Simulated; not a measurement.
# CsH3: from a guess to a relaxed structure, part 3 of 3

The task: take a trial cell of CsH3 to zero force and stress.

DFT PBE, scalar-relativistic, plane waves, PAW. Earlier steps stand in the parts before.

## Step 4: Changing settings: xc_grid 1

Input file input.yaml:

```yaml
crystal:
  lattice:
    - [6.1937654945, -3.5772622428, 0.0012018737]
    - [6.1937654945, 3.5772622428, 0.0012018737]
    - [-4.1280438556, 0.0, 5.851670885]
  atoms:
    - { symbol: Cs, position: [0.4999117841, 2.37538e-05, 0.0044737761] }
    - { symbol: Cs, position: [2.37538e-05, 0.4999117841, 0.5044737761] }
    - { symbol: H, position: [0.7505790715, 0.2494624194, 0.2545002017] }
    - { symbol: H, position: [0.2499066254, 0.2505494709, 0.2545183084] }
    - { symbol: H, position: [0.7495835844, 0.7499832905, 0.2543834839] }
    - { symbol: H, position: [0.2494624194, 0.7505790715, 0.7545002017] }
    - { symbol: H, position: [0.7499832905, 0.7495835844, 0.7543834839] }
    - { symbol: H, position: [0.2505494709, 0.2499066254, 0.7545183084] }
basis:
  ecutwfc: 420
  xc_grid: 1
kpoints:
  mp_grid: { grid: [6, 6, 6] }
hamiltonian:
  xc: pbe
scf:
  occupations: { method: gaussian, width: 0.1 }
output:
  forces: true
  eigenvalues: true
  stress: true
```

Started as:

```sh
dft run input.yaml --threads 1 --pin off --max-ram 2560MiB --backend cpu --events-out ev --progress --plain --runs-dir out
```

What it wrote, shortened:

```text
Warning: RAYON_NUM_THREADS=1 ignored (pool sized by the plan → 1); use --threads N
[...]
Pseudopotentials: kind: paw
Pseudopotential: Cs, paw, valence charge 9, recommended cutoff 420 eV (normal), Cs.paw
Pseudopotential: H, paw, valence charge 1, recommended cutoff 420 eV (normal), H.paw
Functional definition: PBE
[...]
Crystal: 8 atoms, lattice volume = 259.343 Å³
Basis set: ecut = 420 eV, 5029 PW (Γ)
[...]
--- Stress (GPa, compression-positive) ---
       -0.019996      -0.000000      -0.000468
       -0.000000      -0.019605      -0.000000
       -0.000468      -0.000000      -0.020341
  P = ⅓ Tr σ = -0.0200 GPa (-0.200 kbar)
--- Band table (eV; the first three rows and the last of 68) ---
  k-point 0: bands = ["-21.5654", "-21.5274", "-8.8011", "-8.7998", "-8.7992", "-8.3604", "-8.3604", "-8.3601", "-2.8764", "-2.3963", "-2.3959", "-0.6724", "-0.6716", "-0.6715", "3.1969", "3.2027", "3.2038", "5.4319", "5.9267", "6.5241"]
[...]
```

Wall time 48 s (1 thread of Arm Neoverse N1, shared host); peak memory 0.58 GiB.

| run | ending | energy change | pressure (GPa) | gap (eV) | force (eV/Å) | cycles | time |
| --- | --- | --- | --- | --- | --- | --- | --- |
| step 3 | converged | 0 | 0.0 | 0.00 | 0.00 | - | 14 min |
| variant | converged | 0.0 meV/atom | 0.0 | 0.00 | 0.00 | 8 | 48 s |

Changing the numerical grids hardly moves the energy: 0.0 meV/atom.

## Step 5: Summary of results

The summary covers parts 1 to 3. Changes of volume or cell count from the first structure of part 1.

| quantity | value |
| --- | --- |
| symmetry at the end (tolerance 0.05 Å) | space group Pm-3m (No. 221) |
| conventional cell | a = 5.062 Å, b = 5.062 Å, c = 5.062 Å, α = 90.00°, β = 90.00°, γ = 90.00° |
| volume | 32.42 Å³/atom |
| energy over the elements (uncorrected; H, N, O, F and Cl as molecules) | +1.26 eV/atom |
| gap on the mesh | none (metal) |

In words: The symmetry goes from space group Cc (No. 9) to space group Pm-3m (No. 221) (read at 0.05 Å; 0.001 Å gives Cc (No. 9)), and the volume per atom shrinks by 5.1 % from the first guess. With a positive formation energy it can't be a ground state. No finished test with a distortion of lower symmetry is shown, so the end may be a saddle point.
